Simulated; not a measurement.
# BaNi2As2O8: the cost of one run

Computed with an electronic-structure code (DFT PBE+U (U_eff = 6.2 eV on Ni 3d), scalar-relativistic, plane waves, PAW, unless a step's input says otherwise).

## (1) The starting structure

It takes space group R-3 (No. 148, trigonal). Conventional cell: a = 4.945 Å, b = 4.945 Å, c = 23.610 Å, α = 90.00°, β = 90.00°, γ = 120.00°. Ba (site symmetry -3) is surrounded by 12 O at 2.90 to 3.12 Å. Ni (site symmetry 3) has 6 O at 2.06 to 2.08 Å as nearest neighbours. Around As (site symmetry 3) lie 4 O at 1.70 to 1.72 Å. O (site symmetry 3) is surrounded by 1 As at 1.70 Å. Around O (site symmetry 1) lie 1 As at 1.72 Å and 2 Ni at 2.06 to 2.08 Å.

Coordinates:

```
CELL_PARAMETERS angstrom
2.47250 1.42750 7.87000
-2.47250 1.42750 7.87000
0.00000 -2.85500 7.87000
ATOMIC_POSITIONS crystal
Ba 0.00000 0.00000 0.00000
Ni 0.16700 0.16700 0.16700
Ni 0.83300 0.83300 0.83300
As 0.42700 0.42700 0.42700
As 0.57300 0.57300 0.57300
O 0.35500 0.35500 0.35500
O 0.64500 0.64500 0.64500
O 0.44100 0.11300 0.78500
O 0.78500 0.44100 0.11300
O 0.11300 0.78500 0.44100
O 0.55900 0.88700 0.21500
O 0.21500 0.55900 0.88700
O 0.88700 0.21500 0.55900
```

The moments start at Ni 2.00 μB.

## (2) First run, at the start cell

Contents of input.yaml:

```yaml
crystal:
  lattice:
    - [2.4725, 1.4274985406, 7.87]
    - [-2.4725, 1.4274985406, 7.87]
    - [0.0, -2.8549970811, 7.87]
  atoms:
    - { symbol: Ba, position: [0.0, 0.0, 0.0] }
    - { symbol: Ni, position: [0.167, 0.167, 0.167], spin: 2.0 }
    - { symbol: Ni, position: [0.833, 0.833, 0.833], spin: 2.0 }
    - { symbol: As, position: [0.427, 0.427, 0.427] }
    - { symbol: As, position: [0.573, 0.573, 0.573] }
    - { symbol: O, position: [0.355, 0.355, 0.355] }
    - { symbol: O, position: [0.645, 0.645, 0.645] }
    - { symbol: O, position: [0.441, 0.113, 0.785] }
    - { symbol: O, position: [0.785, 0.441, 0.113] }
    - { symbol: O, position: [0.113, 0.785, 0.441] }
    - { symbol: O, position: [0.559, 0.887, 0.215] }
    - { symbol: O, position: [0.215, 0.559, 0.887] }
    - { symbol: O, position: [0.887, 0.215, 0.559] }
basis:
  ecutwfc: 420
  ecutrho_ratio: 4
kpoints:
  mp_grid: { grid: [3, 3, 3] }
hamiltonian:
  xc: pbe
  hubbard: { sites: [{ species: Ni, l: d, u_eff: 6.2 }] }
scf:
  occupations: { method: gaussian, width: 0.05 }
output:
  forces: true
  stress: true
  eigenvalues: true
  populations: true
  hubbard: { sites: [{ species: Ni, l: d }] }
magnetization:
  spin_polarized: true
```

On the command line:

```sh
dft run input.yaml --threads 8 --pin off --max-ram 22528MiB --backend cpu --events-out ev --progress --plain --runs-dir out
```

Q: Estimate wall time and peak memory on 8 threads of Arm Neoverse V1, shared host.

About 9.2 s, with a peak of 1.4 GiB.
